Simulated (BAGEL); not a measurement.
# CH4FGa (SMILES [CH3][GaH][F]) at HF/3-21G (density fitting with qzvpp-jkfit)

Aim: the energy change on altering one bond length of CH4FGa at HF/3-21G (density fitting with qzvpp-jkfit), from 2 runs. 

The results are computed with BAGEL 1.2.2.

2 further runs of the same task are left out: 1 that didn't finish, 1 set aside as unsound or not needed.

**1. The system as given**

The species is CH4FGa (7 atoms), meant as a singlet with charge 0. SMILES: `[CH3][GaH][F]`. The coordinates come from a PBE0-D4/def2-TZVP relaxation.

Bond lengths: C1–Ga2 1.950 Å, Ga2–F3 1.767 Å, C1–H4 1.093 Å, C1–H5 1.091 Å, C1–H6 1.091 Å, Ga2–H7 1.559 Å. Angles: C1–Ga2–F3 114.1°, C1–Ga2–H7 133.5°, F3–Ga2–H7 112.5°, Ga2–C1–H4 109.4°, Ga2–C1–H5 110.1°, Ga2–C1–H6 111.7°, H4–C1–H5 108.0°, H4–C1–H6 107.9°, H5–C1–H6 109.6°.

**2. The energy at HF/3-21G (density fitting with qzvpp-jkfit)**

The input, calc.json:

```json
{ "bagel" : [

{
  "title" : "molecule",
  "basis" : "3-21g",
  "df_basis" : "qzvpp-jkfit",
  "angstrom" : "true",
  "geometry" : [
    { "atom" : "C", "xyz" : [   -0.636400,    0.652900,   -0.190800 ] },
    { "atom" : "Ga", "xyz" : [    0.635100,   -0.796500,    0.098700 ] },
    { "atom" : "F", "xyz" : [    1.908900,   -0.415700,    1.262200 ] },
    { "atom" : "H", "xyz" : [   -1.465200,    0.555000,    0.515700 ] },
    { "atom" : "H", "xyz" : [   -0.154100,    1.614900,   -0.013500 ] },
    { "atom" : "H", "xyz" : [   -1.050800,    0.631100,   -1.199700 ] },
    { "atom" : "H", "xyz" : [    0.762400,   -2.241700,   -0.472600 ] }
  ]
},
{ "title" : "hf", "charge" : 0 },
{ "title" : "print", "file" : "orbitals.molden", "orbitals" : "true" }

]}
```

The run is started by

```console
$ BAGEL_NUM_THREADS=1 BAGEL calc.json > calc.out
```

Output:

```text
* using 1 threads per process

  ===============================================================
  ===============================================================

  *** Geometry ***

  { "atom" : "C", "xyz" : [     -1.202622,      1.233802,     -0.360560 ] },
  { "atom" : "Ga", "xyz" : [      1.200165,     -1.505167,      0.186516 ] },
  { "atom" : "F", "xyz" : [      3.607298,     -0.785559,      2.385212 ] },
  { "atom" : "H", "xyz" : [     -2.768827,      1.048798,      0.974532 ] },
  { "atom" : "H", "xyz" : [     -0.291207,      3.051719,     -0.025511 ] },
  { "atom" : "H", "xyz" : [     -1.985724,      1.192606,     -2.267104 ] },
  { "atom" : "H", "xyz" : [      1.440727,     -4.236199,     -0.893085 ] },

  Number of auxiliary basis functions:      490

  Since a DF basis is specified, we compute 2- and 3-index integrals:
    o Being stored without compression. Storage requirement is 0.009 GB

  Number of basis functions:       48
  Number of electrons      :       50

    * METHOD: MOLECULE                             0.18

  *** RHF ***

  === Nuclear Repulsion ===
   189.8512506167

      * DIIS with orbital gradients will be used.

  === RHF iteration (3-21g) ===
      0      -2052.63117270          0.02757441           0.03
      1      -2052.73522221          0.01602554           0.03
      2      -2052.77738353          0.00158190           0.03
      3      -2052.77819465          0.00056195           0.03
      4      -2052.77827599          0.00010597           0.03
      5      -2052.77828265          0.00002513           0.03
      6      -2052.77828308          0.00000507           0.03
      7      -2052.77828309          0.00000098           0.03
      8      -2052.77828309          0.00000041           0.03
      9      -2052.77828309          0.00000007           0.03
     10      -2052.77828309          0.00000002           0.03
     11      -2052.77828309          0.00000000           0.03
    * SCF iteration converged.

    * Permanent dipole moment:
           (    0.843344,     0.020468,     0.650822) a.u.

    * METHOD: HF                                   0.53

    * METHOD: PRINT                                0.01

  ===============================================================
```

It took 0.85 s on 1 thread of Arm Neoverse V1, shared host.

**3. The distorted shape at the same level**

The input, calc.json:

```json
{ "bagel": [

{
  "title": "molecule",
  "basis": "3-21g",
  "df_basis": "qzvpp-jkfit",
  "angstrom": "true",
  "geometry": [
    { "atom": "C", "xyz": [   -0.387750,    0.682271,   -0.402758 ] },
    { "atom": "Ga", "xyz": [    0.883750,   -0.767129,   -0.113258 ] },
    { "atom": "F", "xyz": [    2.157550,   -0.386329,    1.050242 ] },
    { "atom": "H", "xyz": [   -1.465200,    0.555000,    0.515700 ] },
    { "atom": "H", "xyz": [    0.094550,    1.644271,   -0.225458 ] },
    { "atom": "H", "xyz": [   -0.802150,    0.660471,   -1.411658 ] },
    { "atom": "H", "xyz": [    1.011050,   -2.212329,   -0.684558 ] }
  ]
},
{ "title": "hf", "charge": 0 },
{ "title": "print", "file": "orbitals.molden", "orbitals": "true" }

]}
```

The run is started by

```console
$ BAGEL_NUM_THREADS=1 BAGEL calc.json > calc.out
```

Output:

```text
* using 1 threads per process

  ===============================================================
  ===============================================================

  *** Geometry ***

  { "atom" : "C", "xyz" : [     -0.732741,      1.289305,     -0.761102 ] },
  { "atom" : "Ga", "xyz" : [      1.670045,     -1.449664,     -0.214027 ] },
  { "atom" : "F", "xyz" : [      4.077179,     -0.730056,      1.984670 ] },
  { "atom" : "H", "xyz" : [     -2.768827,      1.048798,      0.974532 ] },
  { "atom" : "H", "xyz" : [      0.178674,      3.107222,     -0.426054 ] },
  { "atom" : "H", "xyz" : [     -1.515844,      1.248109,     -2.667647 ] },
  { "atom" : "H", "xyz" : [      1.910608,     -4.180696,     -1.293627 ] },

  Number of auxiliary basis functions:      490

  Since a DF basis is specified, we compute 2- and 3-index integrals:
    o Being stored without compression. Storage requirement is 0.009 GB

  Number of basis functions:       48
  Number of electrons      :       50

    * METHOD: MOLECULE                             0.18

  *** RHF ***

  === Nuclear Repulsion ===
   188.4744639627

      * DIIS with orbital gradients will be used.

  === RHF iteration (3-21g) ===
      0      -2052.59255018          0.02711126           0.04
      1      -2052.69405865          0.01603250           0.03
      2      -2052.73640215          0.00159492           0.03
      3      -2052.73730098          0.00058250           0.04
      4      -2052.73738548          0.00012249           0.03
      5      -2052.73739419          0.00002871           0.03
      6      -2052.73739475          0.00000582           0.03
      7      -2052.73739477          0.00000125           0.03
      8      -2052.73739477          0.00000052           0.03
      9      -2052.73739477          0.00000009           0.03
     10      -2052.73739477          0.00000003           0.03
     11      -2052.73739477          0.00000001           0.03
    * SCF iteration converged.

    * Permanent dipole moment:
           (    0.754793,     0.011386,     0.730944) a.u.

    * METHOD: HF                                   0.54

    * METHOD: PRINT                                0.01

  ===============================================================
```

Wall time 0.87 s (1 thread of Arm Neoverse V1, shared host).

**4. Summary of results**

Level: HF/3-21G (density fitting with qzvpp-jkfit).

| quantity | value |
| --- | --- |
| first shape: total energy | -2052.77828 Eh |
| first shape: dipole moment | 2.71 D |
| first shape: HOMO energy | -11.30 eV |
| first shape: LUMO energy | 1.76 eV |
| first shape: HOMO–LUMO gap | 13.06 eV |
| distorted shape: total energy | -2052.73739 Eh |
| distorted shape: dipole moment | 2.67 D |
| distorted shape: HOMO energy | -11.30 eV |
| distorted shape: LUMO energy | 1.73 eV |
| distorted shape: HOMO–LUMO gap | 13.03 eV |
| energy change with the C1–H4 bond stretched from 1.093 to 1.421 Å | 1.113 eV |

**Reading.** With the C1–H4 bond stretched from 1.093 to 1.421 Å the energy rises by 1.11 eV (107 kJ/mol). The first shape isn't relaxed at this level, so the change isn't measured from a minimum.
